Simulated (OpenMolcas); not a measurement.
# SnH3O2 (SMILES [OH][SnH][OH]): a chain of runs

We compute a single-point energy (ROHF/ANO-RCC-MB), then the energy (CASSCF(3,3)/ANO-RCC-VDZP), then an energy scan (CASPT2(3,3)/ANO-RCC-VDZP), then the energy along one coordinate (SC-NEVPT2(3,3)/ANO-RCC-VDZP), then the energy along one coordinate (MC-PDFT[tPBE](3,3)/ANO-RCC-VDZP) of SnH3O2. 

The results are computed with OpenMolcas 26.06.

## Step 1: Starting point

SnH3O2: 6 atoms, total charge 0, spin state doublet. SMILES: `[OH][SnH][OH]`. Geometry: relaxed at PBE0-D4/def2-TZVP. This is one conformer, not always the lowest.

Bond lengths: O1–Sn2 1.978 Å, Sn2–O3 1.963 Å, O1–H4 0.960 Å, Sn2–H5 1.748 Å, O3–H6 0.962 Å. Angles: O1–Sn2–O3 99.7°, O1–Sn2–H5 110.6°, O3–Sn2–H5 104.3°, Sn2–O1–H4 115.0°, Sn2–O3–H6 112.0°.

## Step 2: The energy at ROHF/ANO-RCC-MB (DKH2) (run 1)

Input file struct.xyz:

```xyz
6

O     -1.248300    -0.684700    -0.233400
Sn     0.417000     0.302500    -0.639600
O      1.413900    -0.038300     1.016700
H     -1.852000    -0.783400    -0.973600
H      0.128600     2.026100    -0.624300
H      1.182700    -0.886000     1.408100
```

Input file step1.inp:

```
* H3O2Sn Hartree-Fock
&GATEWAY
Coord = struct.xyz
Basis = ANO-RCC-MB
Group = NoSym
&SEWARD
&SCF
UHF
Spin = 2
PrOrbitals = 0
&RASSCF
FileOrb = $Project.UnaOrb
Spin = 2
Nactel = 1 0 0
Inactive = 34
Ras2 = 1
OutOrbitals = Canonical
OrbListing = Nothing
```

Command:

```console
$ export MOLCAS_MEM=1860
$ pymolcas step1.inp > step1.log
```

Output:

```text
--- Start Module: gateway ---
[...]
--- Stop Module: gateway /rc=_RC_ALL_IS_WELL_ ---
[...]
      Basis functions           40
[...]
--- Start Module: scf ---
[...]
       Convergence after  15 Iterations
[...]
::    Total SCF energy                              -6323.8398464001
[...]
      Total spin, S                                     0.5113470041
[...]
--- Stop Module: scf /rc=_RC_ALL_IS_WELL_ ---
--- Start Module: rasscf ---
[...]
      Number of active orbitals                  1
[...]
      Spin quantum number                      0.5
[...]
      Active orbitals                            1
[...]
      Number of CSFs                             1
[...]
      Number of root(s) required                 1
[...]
      Convergence after 10 iterations
[...]
      printout of CI-coefficients larger than  0.05 for root  1
      energy=   -6323.837155
      conf/sym  1     Coeff  Weight
             1  u   1.00000 1.00000
      Natural orbitals and occupation numbers for root  1
      sym 1:   1.000000
      ************************************************************************************************************************
      *                                                    Final results                                                     *
[...]
::    RASSCF root number  1 Total energy:  -6323.83715480
[...]
      Total electronic charge=   69.000000
      Total            charge=   -0.000000
[...]
      Dipole Moment (debye):
      Origin of the operator (angstrom)=    0.3363    0.1618   -0.4154
                   X= -3.1904E-01               Y= -4.8219E-01               Z= -3.1264E+00           Total=  3.1794E+00
      Quadrupole Moment (debye*angstrom):
[...]
--- Stop Module: rasscf /rc=_RC_ALL_IS_WELL_ ---
[...]
```

Run time: 5.1 s. Hardware: 1 thread of Intel Xeon 6975P-C (Granite Rapids), shared host; peak memory 0.41 GiB.

## Step 3: A single-point energy at CASSCF(3,3)/ANO-RCC-VDZP (DKH2, RICD fitting) (run 2)

struct.xyz is that of step 2.

Input file step2.inp:

```
* H3O2Sn CASSCF
>>> EXPORT MOLCAS_PRINT=2
&GATEWAY
Coord=struct.xyz
Basis=ANO-RCC-MB
Group=NoSym
&SEWARD
&RASSCF
FileOrb=$CurrDir/step1.RasOrb
Alter=2
1 29 34
1 36 39
Spin=2
Nactel=3 0 0
Inactive=33
Ras2=3
OrbListing=Nothing
>>> COPY $Project.RunFile RUNFIL1
>>> COPY $Project.RasOrb INPORB
&GATEWAY
Coord=struct.xyz
Basis=ANO-RCC-VDZP
Group=NoSym
RICD
&SEWARD
>>> COPY $Project.RunFile RUNFIL2
&EXPBAS
&RASSCF
FileOrb=$Project.ExpOrb
Spin=2
Nactel=3 0 0
Inactive=33
Ras2=3
OrbListing=Nothing
```

Command:

```console
$ export MOLCAS_MEM=1860
$ pymolcas step2.inp > step2.log
```

Output:

```text
[...]
      Basis functions           40
[...]
      Number of active orbitals                  3
[...]
      Spin quantum number                      0.5
[...]
      Active orbitals                            3
[...]
      Number of CSFs                             8
[...]
      Number of root(s) required                 1
[...]
      Convergence after 14 iterations
[...]
      printout of CI-coefficients larger than  0.05 for root  1
      energy=   -6323.855997
      conf/sym  111     Coeff  Weight
             1  2u0   0.99452 0.98908
             8  0u2   0.10430 0.01088
      Natural orbitals and occupation numbers for root  1
      sym 1:   1.978188   1.000010   0.021802
      ************************************************************************************************************************
      *                                                    Final results                                                     *
[...]
::    RASSCF root number  1 Total energy:  -6323.85599707
[...]
      Basis functions           86
[...]
      Convergence after 17 iterations
[...]
      Natural orbitals and occupation numbers for root  1
      sym 1:   1.980555   1.000009   0.019436
      ************************************************************************************************************************
      *                                                    Final results                                                     *
[...]
::    RASSCF root number  1 Total energy:  -6324.09720197
[...]
      Total electronic charge=   69.000000
      Total            charge=   -0.000000
[...]
      Dipole Moment (debye):
      Origin of the operator (angstrom)=    0.3363    0.1618   -0.4154
                   X= -1.8064E-01               Y= -1.5952E-01               Z= -3.4911E+00           Total=  3.4994E+00
      Quadrupole Moment (debye*angstrom):
[...]
```

It took 21 s on 1 thread of Intel Xeon 6975P-C (Granite Rapids), shared host; peak memory 0.41 GiB.

## Step 4: The energy along one coordinate at CASPT2(3,3)/ANO-RCC-VDZP (DKH2, RICD fitting, ipea shift 0.25 Eh, pt2 variant SS) (run 3)

Input file step3.input:

```
* H3O2Sn CASPT2
>>> EXPORT MOLCAS_PRINT=2
>>> COPY $CurrDir/step2.RasOrb $Project.RasOrb
>>> ForEach K in (1, 2, 3, 4, 5, 6, 7, 8, 9)
&GATEWAY
Coord=$CurrDir/point$K.xyz
Basis=ANO-RCC-VDZP
Group=NoSym
RICD
&SEWARD
&RASSCF
FileOrb=$Project.RasOrb
Spin=2
Nactel=3 0 0
Inactive=33
Ras2=3
OrbListing=Nothing
&CASPT2
Imaginary=0.2
Frozen=20
>>> EndDo
```

Command:

```console
$ export MOLCAS_MEM=1860
$ pymolcas step3.input > step3.log
```

Output:

```text
[...]
      Basis functions           86
[...]
      Number of active orbitals                  3
[...]
      Spin quantum number                      0.5
[...]
      Active orbitals                            3
[...]
      Number of CSFs                             8
[...]
      Number of root(s) required                 1
[...]
      Convergence after 12 iterations
[...]
      printout of CI-coefficients larger than  0.05 for root  1
      energy=   -6324.084482
      conf/sym  111     Coeff  Weight
             1  2u0   0.99675 0.99350
             8  0u2   0.08050 0.00648
      Natural orbitals and occupation numbers for root  1
      sym 1:   1.987015   1.000006   0.012979
      ************************************************************************************************************************
      *                                                    Final results                                                     *
[...]
::    RASSCF root number  1 Total energy:  -6324.08448239
[...]
::    CASPT2 Root  1     Total energy:  -6324.87011671
[...]
      Convergence after 14 iterations
[...]
      Natural orbitals and occupation numbers for root  1
      sym 1:   1.980576   1.000009   0.019415
      ************************************************************************************************************************
      *                                                    Final results                                                     *
[...]
      Convergence after 15 iterations
[...]
      Convergence after 18 iterations
[...]
      Convergence after 18 iterations
[...]
::    RASSCF root number  1 Total energy:  -6323.94064369
[...]
::    CASPT2 Root  1     Total energy:  -6324.70379644
[...]
      Convergence after 14 iterations
[...]
::    RASSCF root number  1 Total energy:  -6323.93446048
[...]
::    CASPT2 Root  1     Total energy:  -6324.69377208
[...]
```

Run time: 2.3 min. Hardware: 1 thread of Intel Xeon 6975P-C (Granite Rapids), shared host; peak memory 0.37 GiB.

The scan, from its lowest point:

| H4–O1 (Å) | energy (kJ/mol) |
| --- | --- |
| 0.864 | 37.3 |
| 0.960 | 0.0 |
| 1.056 | 14.2 |
| 1.200 | 79.2 |
| 1.392 | 188.4 |
| 1.632 | 310.4 |
| 1.921 | 410.4 |
| 2.305 | 473.9 |
| 2.881 | 500.3 |

## Step 5: The energy along one coordinate at SC-NEVPT2(3,3)/ANO-RCC-VDZP (DKH2, RICD fitting, pt2 variant SC-NEVPT2) (run 4)

Input file step4.input:

```
>>> COPY $CurrDir/step2.RasOrb $Project.RasOrb
>>> ForEach K in (1, 2, 3, 4, 5, 6, 7, 8, 9)
&GATEWAY
Coord=$CurrDir/point$K.xyz
Basis=ANO-RCC-VDZP
Group=NoSym
RICD
&SEWARD
&RASSCF
FileOrb=$Project.RasOrb
Spin=2
Nactel=3 0 0
Inactive=33
Ras2=3
OrbListing=Nothing
&CASPT2
SC-NEVPT2
Frozen=20
>>> EndDo
```

Command:

```console
$ export MOLCAS_MEM=1860
$ pymolcas step4.input > step4.log
```

Output:

```text
[...]
      Basis functions           86
[...]
      Number of active orbitals                  3
[...]
      Spin quantum number                      0.5
[...]
      Active orbitals                            3
[...]
      Number of CSFs                             8
[...]
      Number of root(s) required                 1
[...]
      Convergence after 12 iterations
[...]
      printout of CI-coefficients larger than  0.05 for root  1
      energy=   -6324.084482
      conf/sym  111     Coeff  Weight
             1  2u0   0.99675 0.99350
             8  0u2   0.08050 0.00648
      Natural orbitals and occupation numbers for root  1
      sym 1:   1.987015   1.000006   0.012979
      ************************************************************************************************************************
      *                                                    Final results                                                     *
[...]
::    RASSCF root number  1 Total energy:  -6324.08448239
[...]
::    SC-NEVPT2 Root  1     Total energy:  -6324.86811052
[...]
      Convergence after 14 iterations
[...]
      Natural orbitals and occupation numbers for root  1
      sym 1:   1.980576   1.000009   0.019415
      ************************************************************************************************************************
      *                                                    Final results                                                     *
[...]
      Convergence after 15 iterations
[...]
      Convergence after 18 iterations
[...]
      Convergence after 18 iterations
[...]
::    RASSCF root number  1 Total energy:  -6323.94064369
[...]
::    SC-NEVPT2 Root  1     Total energy:  -6324.69847928
[...]
      Convergence after 14 iterations
[...]
::    RASSCF root number  1 Total energy:  -6323.93446048
[...]
::    SC-NEVPT2 Root  1     Total energy:  -6324.68894029
[...]
```

Run time: 2.2 min. Hardware: 1 thread of Intel Xeon 6975P-C (Granite Rapids), shared host; peak memory 0.38 GiB.

The scan, from its lowest point:

| H4–O1 (Å) | energy (kJ/mol) |
| --- | --- |
| 0.864 | 40.8 |
| 0.960 | 0.0 |
| 1.056 | 11.0 |
| 1.200 | 73.8 |
| 1.392 | 185.3 |
| 1.632 | 314.7 |
| 1.921 | 421.2 |
| 2.305 | 486.2 |
| 2.881 | 511.2 |

## Step 6: An energy scan at MC-PDFT[tPBE](3,3)/ANO-RCC-VDZP (DKH2, RICD fitting) (run 5)

Input file step5.input:

```
>>> EXPORT MOLCAS_PRINT=2
>>> COPY $CurrDir/step2.RasOrb $Project.RasOrb
>>> ForEach K in (1, 2, 3, 4, 5, 6, 7, 8, 9)

&GATEWAY
  Coord=$CurrDir/point$K.xyz
  Basis=ANO-RCC-VDZP
  Group=NoSym
  RICD

&SEWARD

&RASSCF
  FileOrb=$Project.RasOrb
  Spin=2
  Nactel=3 0 0
  Inactive=33
  Ras2=3
  OrbListing=Nothing

&MCPDFT
  KSDFT=T:PBE
>>> EndDo
```

Command:

```console
$ export MOLCAS_MEM=1860
$ pymolcas step5.input > step5.log
```

Output:

```text
[...]
      Basis functions           86
[...]
      Number of active orbitals                  3
[...]
      Spin quantum number                      0.5
[...]
      Active orbitals                            3
[...]
      Number of CSFs                             8
[...]
      Number of root(s) required                 1
[...]
      Convergence after 12 iterations
[...]
      printout of CI-coefficients larger than  0.05 for root  1
      energy=   -6324.084482
      conf/sym  111     Coeff  Weight
             1  2u0   0.99675 0.99350
             8  0u2   0.08050 0.00648
      Natural orbitals and occupation numbers for root  1
      sym 1:   1.987015   1.000006   0.012979
      ************************************************************************************************************************
      *                                                    Final results                                                     *
[...]
::    RASSCF root number  1 Total energy:  -6324.08448239
[...]
::    MCPDFT root number  1 Total energy:  -6327.01752125
[...]
      Convergence after 14 iterations
[...]
      Natural orbitals and occupation numbers for root  1
      sym 1:   1.980576   1.000009   0.019415
      ************************************************************************************************************************
      *                                                    Final results                                                     *
[...]
      Convergence after 15 iterations
[...]
      Convergence after 18 iterations
[...]
      Convergence after 18 iterations
[...]
::    RASSCF root number  1 Total energy:  -6323.94064369
[...]
::    MCPDFT root number  1 Total energy:  -6326.84235130
[...]
      Convergence after 14 iterations
[...]
::    RASSCF root number  1 Total energy:  -6323.93446048
[...]
::    MCPDFT root number  1 Total energy:  -6326.83252707
[...]
```

It took 2 min on 1 thread of Intel Xeon 6975P-C (Granite Rapids), shared host; peak memory 0.37 GiB.

The scan, from its lowest point:

```csv
H4–O1 (Å),energy (kJ/mol)
0.864,36.9
0.960,0.0
1.056,14.1
1.200,79.1
1.392,190.1
1.632,318.3
1.921,427.3
2.305,496.8
2.881,522.6
```

## Step 7: Results

```
                                                         quantity           value
                             run 1, ROHF/ANO-RCC-MB: total energy  -6323.83715 Eh
                            run 1, ROHF/ANO-RCC-MB: dipole moment          3.18 D
                    run 2, CASSCF(3,3)/ANO-RCC-VDZP: total energy  -6324.09720 Eh
  run 2, CASSCF(3,3)/ANO-RCC-VDZP: dipole moment (CASSCF density)          3.50 D
       run 3, CASPT2(3,3)/ANO-RCC-VDZP: lowest energy of the scan  -6324.88431 Eh
    run 4, SC-NEVPT2(3,3)/ANO-RCC-VDZP: lowest energy of the scan  -6324.88366 Eh
run 5, MC-PDFT[tPBE](3,3)/ANO-RCC-VDZP: lowest energy of the scan  -6327.03156 Eh
```

What this shows: The run (run 3, CASPT2(3,3)/ANO-RCC-VDZP) may have ended on a state above the lowest. The run (run 4, SC-NEVPT2(3,3)/ANO-RCC-VDZP) may have ended on a state above the lowest. The run (run 5, MC-PDFT[tPBE](3,3)/ANO-RCC-VDZP) may have ended on a state above the lowest.
